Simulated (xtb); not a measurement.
# C2H4CuNO (Cu(NCMe)(OH)): GFN0-xTB

What is the energy change on altering one bond length of C2H4CuNO (Cu(NCMe)(OH)) at GFN0-xTB? 

The calculation is run with xtb 6.7.1.

17 further runs of the same task are left out: 17 set aside as unsound or not needed.

### Step 1. The structure to begin with

C2H4CuNO: 9 atoms, total charge 0, spin state singlet. As SMILES, `CC#[N]->[Cu][OH]`. Geometry: a GFN2-xTB relaxation, a rough one for these elements and not checked as a minimum. This is one conformer, not always the lowest.

Bond lengths: Cu1–N2 1.680 Å, N2–C3 1.155 Å, C3–C4 1.428 Å, Cu1–O8 1.698 Å, C4–H5 1.090 Å, C4–H6 1.090 Å, C4–H7 1.090 Å, O8–H9 0.956 Å. Angles: Cu1–N2–C3 179.1°, N2–Cu1–O8 175.7°, N2–C3–C4 179.9°, C3–C4–H5 109.5°, C3–C4–H6 109.9°, C3–C4–H7 109.8°, Cu1–O8–H9 115.3°, H5–C4–H6 109.2°, H5–C4–H7 109.2°, H6–C4–H7 109.2°.

### Step 2. Energy and gradient at GFN0-xTB

Contents of start.xyz:

```xyz
9

Cu    -0.000880     0.036410    -2.091560
N     -0.021980     0.071630    -0.411630
C     -0.036310     0.078360     0.743010
C     -0.051920     0.084920     2.170510
H     -0.586570     0.966190     2.525020
H      0.969190     0.107300     2.552370
H     -0.553670    -0.810630     2.538450
O     -0.037090     0.114570    -3.786940
H      0.319230    -0.648750    -4.239220
```

The run is started by

```sh
$ xtb start.xyz -u 0 --gfn 0 --json --grad | tee xtb.out
```

Standard output:

```text
* xtb version 6.7.1
[...]
          :  # basis functions                  34          :
[...]
          :  # electrons                        34          :
[...]
 Zeroth order Hamiltonian       ...        0 min,  0.000 sec ( 18.081%)
[...]
         ::                     SUMMARY                     ::
         :::::::::::::::::::::::::::::::::::::::::::::::::::::
         :: total energy             -17.205804983725 Eh    ::
         :: gradient norm              0.056411912211 Eh/a0 ::
         :: HOMO-LUMO gap              3.849927616791 eV    ::
         ::.................................................::
         :: H0 energy                -17.278144843816 Eh    ::
         :: repulsion energy           0.209434268882 Eh    ::
         :: electrostat energy        -0.126261334869 Eh    ::
         :: -> Gsolv                   0.000000000000 Eh    ::
         ::    -> Gsasa                0.000000000000 Eh    ::
         ::    -> Gshift               0.000000000000 Eh    ::
         :: dispersion energy         -0.001904494761 Eh    ::
         :: short-range corr.         -0.008928579161 Eh    ::
         :: add. restraining           0.000000000000 Eh    ::
         :: total charge              -0.000000000000 e     ::
         :::::::::::::::::::::::::::::::::::::::::::::::::::::
[...]
        17        2.0000           -0.3832804             -10.4296 (HOMO)
        18                         -0.2417982              -6.5797 (LUMO)
[...]
     #   Z          covCN         q      C6AA      α(0)
     1  29          1.598     0.499   161.717    28.374
     2   7          1.731    -0.753    43.285     9.769
     3   6          1.902     0.425    22.459     7.645
     4   6          3.753    -0.433    33.737     8.382
     5   1          0.925     0.165     1.293     1.778
     6   1          0.924     0.164     1.303     1.785
     7   1          0.924     0.163     1.305     1.786
     8   8          1.570    -0.570    24.336     6.669
     9   1          0.807     0.339     0.613     1.230
[...]
     #   Z sym  total        # sym  WBO       # sym  WBO       # sym  WBO
 ---------------------------------------------------------------------------
     1  29      1.782 --     8      0.797     2      0.747     3      0.185
     2   7      3.442 --     3      2.573     1      0.747
     3   6      3.860 --     2      2.573     4      1.060     1      0.185
     4   6      3.969 --     3      1.060     6      0.953     7      0.952
                             5      0.952
     5   1      0.985 --     4      0.952
     6   1      0.985 --     4      0.953
     7   1      0.985 --     4      0.952
     8   8      1.802 --     9      0.973     1      0.797
     9   1      0.998 --     8      0.973
 ---------------------------------------------------------------------------
[...]
          | TOTAL ENERGY              -17.205804983725 Eh   |
          | GRADIENT NORM               0.056411912211 Eh/α |
          | HOMO-LUMO GAP               3.849927616791 eV   |
           -------------------------------------------------
[...]
```

Standard error:

```text
normal termination of xtb
```

Wall time 0.021 s (1 thread of Arm Neoverse V1, shared host).

### Step 3. The distorted shape

Contents of geom.xyz:

```xyz
9

Cu     0.00455     0.02469    -1.83726
N     -0.01655     0.05991    -0.15732
C     -0.03088     0.06664     0.99732
C     -0.04649     0.07320     2.42482
H     -0.58114     0.95447     2.77932
H      0.97462     0.09558     2.80668
H     -0.54824    -0.82235     2.79276
O     -0.03709     0.11457    -3.78694
H      0.31923    -0.64875    -4.23922
```

The run is started by

```sh
$ xtb --json --grad --gfn 0 -- geom.xyz | tee run.log
```

Standard output:

```text
* xtb version 6.7.1
[...]
          :  # basis functions                  34          :
[...]
          :  # electrons                        34          :
[...]
 Zeroth order Hamiltonian       ...        0 min,  0.000 sec ( 18.628%)
[...]
         ::                     SUMMARY                     ::
         :::::::::::::::::::::::::::::::::::::::::::::::::::::
         :: total energy             -17.208556412233 Eh    ::
         :: gradient norm              0.068607171539 Eh/a0 ::
         :: HOMO-LUMO gap              3.957265054711 eV    ::
         ::.................................................::
         :: H0 energy                -17.277118705976 Eh    ::
         :: repulsion energy           0.204956815678 Eh    ::
         :: electrostat energy        -0.125605380694 Eh    ::
         :: -> Gsolv                   0.000000000000 Eh    ::
         ::    -> Gsasa                0.000000000000 Eh    ::
         ::    -> Gshift               0.000000000000 Eh    ::
         :: dispersion energy         -0.001860557834 Eh    ::
         :: short-range corr.         -0.008928583407 Eh    ::
         :: add. restraining           0.000000000000 Eh    ::
         :: total charge               0.000000000000 e     ::
         :::::::::::::::::::::::::::::::::::::::::::::::::::::
[...]
        17        2.0000           -0.3887792             -10.5792 (HOMO)
        18                         -0.2433523              -6.6220 (LUMO)
[...]
     #   Z          covCN         q      C6AA      α(0)
     1  29          1.506     0.480   162.052    28.403
     2   7          1.731    -0.755    43.385     9.780
     3   6          1.902     0.425    22.461     7.645
     4   6          3.753    -0.433    33.736     8.382
     5   1          0.925     0.165     1.296     1.780
     6   1          0.924     0.163     1.304     1.786
     7   1          0.924     0.163     1.306     1.787
     8   8          1.479    -0.550    24.013     6.617
     9   1          0.806     0.342     0.608     1.225
[...]
     #   Z sym  total        # sym  WBO       # sym  WBO       # sym  WBO
 ---------------------------------------------------------------------------
     1  29      1.575 --     2      0.749     8      0.613     3      0.175
     2   7      3.446 --     3      2.581     1      0.749
     3   6      3.850 --     2      2.581     4      1.060     1      0.175
     4   6      3.970 --     3      1.060     6      0.952     7      0.952
                             5      0.952
     5   1      0.985 --     4      0.952
     6   1      0.985 --     4      0.952
     7   1      0.985 --     4      0.952
     8   8      1.613 --     9      0.983     1      0.613
     9   1      0.990 --     8      0.983
 ---------------------------------------------------------------------------
[...]
          | TOTAL ENERGY              -17.208556412233 Eh   |
          | GRADIENT NORM               0.068607171539 Eh/α |
          | HOMO-LUMO GAP               3.957265054711 eV   |
           -------------------------------------------------
[...]
```

Standard error:

```text
normal termination of xtb
```

Wall time 0.021 s (1 thread of Arm Neoverse V1, shared host).

### Step 4. Summary of results

At GFN0-xTB:

| quantity | value |
| --- | --- |
| first shape: total energy | -17.20580 Eh |
| first shape: dipole moment | 10.82 D |
| first shape: HOMO energy | -10.43 eV |
| first shape: LUMO energy | -6.58 eV |
| first shape: HOMO–LUMO gap | 3.85 eV |
| first shape: dispersion energy | -5.00 kJ/mol |
| first shape: largest force on an atom | 2.256 eV/Å |
| first shape: mean polarisability (D4 model) | 67.4 bohr³ |
| distorted shape: total energy | -17.20856 Eh |
| distorted shape: dipole moment | 13.01 D |
| distorted shape: HOMO energy | -10.58 eV |
| distorted shape: LUMO energy | -6.62 eV |
| distorted shape: HOMO–LUMO gap | 3.96 eV |
| distorted shape: dispersion energy | -4.88 kJ/mol |
| distorted shape: largest force on an atom | 2.542 eV/Å |
| distorted shape: mean polarisability (D4 model) | 67.4 bohr³ |
| energy change with the Cu1–O8 bond stretched from 1.698 to 1.952 Å | -0.075 eV |

In words: With the Cu1–O8 bond stretched from 1.698 to 1.952 Å the energy falls by 0.07 eV (7.2 kJ/mol). The first shape isn't relaxed at this level, so the change isn't measured from a minimum. The largest force (first shape) is 2.26 eV/Å: the shape isn't a stationary point for this species at this level.
